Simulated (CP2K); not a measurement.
# C2H4AlF (SMILES F[CH]1[CH2][AlH]1) at GFN2-xTB

Aim: the energy of C2H4AlF. 

Program for the calculation: CP2K 2026.2.

2 further runs of the same task are left out: 2 set aside as unsound or not needed.

### 1 Starting point

C2H4AlF: 8 atoms, total charge 0, spin state singlet. As SMILES, `F[CH]1[CH2][AlH]1`. Geometry: a GFN2-xTB relaxation, a rough one for these elements and not checked as a minimum.

Bond lengths: F1–C2 1.384 Å, C2–Al4 1.968 Å, C3–Al4 1.947 Å, C2–H5 1.102 Å, C3–H6 1.094 Å, C3–H7 1.089 Å, Al4–H8 1.550 Å. Angles: F1–C2–Al4 138.1°, C2–Al4–C3 49.5°, F1–C2–H5 105.1°, Al4–C2–H5 115.3°, C2–Al4–H8 153.1°, C3–Al4–H8 157.4°, Al4–C3–H6 110.1°, Al4–C3–H7 139.6°, H6–C3–H7 107.3°. A long bond or contact: C2–C3 1.638 Å.

### 2 The energy at GFN2-xTB

File calc.inp:

```
&GLOBAL
  PROJECT_NAME calc
  RUN_TYPE ENERGY
  PRINT_LEVEL MEDIUM
&END

&FORCE_EVAL
  METHOD Quickstep
  &DFT
    CHARGE 0
    MULTIPLICITY 1
    &QS
      METHOD XTB
      EPS_DEFAULT 1.0E-10
      &XTB
        GFN_TYPE TBLITE
        &TBLITE
          METHOD GFN2
        &END
        CHECK_ATOMIC_CHARGES F
      &END
    &END
    &POISSON
      PERIODIC NONE
      POISSON_SOLVER ANALYTIC
    &END
    &SCF
      SCF_GUESS ATOMIC
      EPS_SCF 1.0E-07
      MAX_SCF 150
      ADDED_MOS 2
      MAX_DIIS 2
      &DIAGONALIZATION
        ALGORITHM STANDARD
      &END
      &MIXING
        METHOD DIRECT_P_MIXING
        ALPHA 0.4
      &END
    &END
    &PRINT
      &MOMENTS
        PERIODIC F
        REFERENCE COM
        MAX_MOMENT 1
      &END
      &MO ON
        ENERGIES T
        OCCUPATION_NUMBERS T
        NDIGITS 6
        &EACH
          QS_SCF 0
        &END
        ADD_LAST NUMERIC
      &END
      &HIRSHFELD OFF
      &END
    &END
  &END
  &SUBSYS
    &CELL
      ABC [angstrom] 13.6 13.7 13
      PERIODIC NONE
    &END
    &COORD
      F      4.980185     6.679875     7.040875
      C      6.360915     6.609665     6.974765
      C      7.011945     7.810805     6.071805
      Al     7.737915     6.045505     5.687175
      H      6.703465     6.706795     8.017195
      H      6.282775     8.092355     5.306265
      H      7.277735     8.716425     6.615325
      H      8.619815     4.983575     4.982805
    &END
  &END
&END
```

Run with:

```sh
$ OMP_NUM_THREADS=1 cp2k.psmp -i calc.inp > calc.out 2>&1
```

Log:

```text
CP2K| version string:                                       CP2K version 2026.2
[...]
 GLOBAL| Method name                                                        CP2K
[...]
 GLOBAL| Run type                                                         ENERGY
[...]
                             - Atoms:                                          8
[...]
                             - Spherical basis functions:                     25
[...]
 Number of electrons:                                                         22
[...]
  *** SCF run converged in    28 steps ***
[...]
  Fermi energy:                                                -0.30972978052948
[...]
 TB_DIPOLE| Moment [Debye]          2.97801350      -0.50249632      -1.19964173
 TB_DIPOLE| Derivative [a.u.]       0.00000000       0.00000000       0.00000000
[...]
 ENERGY| Total FORCE_EVAL ( QS ) energy [hartree]            -12.015458627909702
[...]
```

It took 1 s on 1 thread of Intel Xeon 6975P-C (Granite Rapids), shared host; peak memory 0.19 GiB.

### 3 Results

At GFN2-xTB:

```
                                 quantity         value
                             total energy  -12.01546 Eh
dipole moment (from atomic charges alone)        3.25 D
                              HOMO energy      -9.61 eV
                              LUMO energy      -7.53 eV
                            HOMO–LUMO gap       2.07 eV
```

In words: The dipole comes from point charges on the atoms alone, without atomic dipoles, so it is partial.
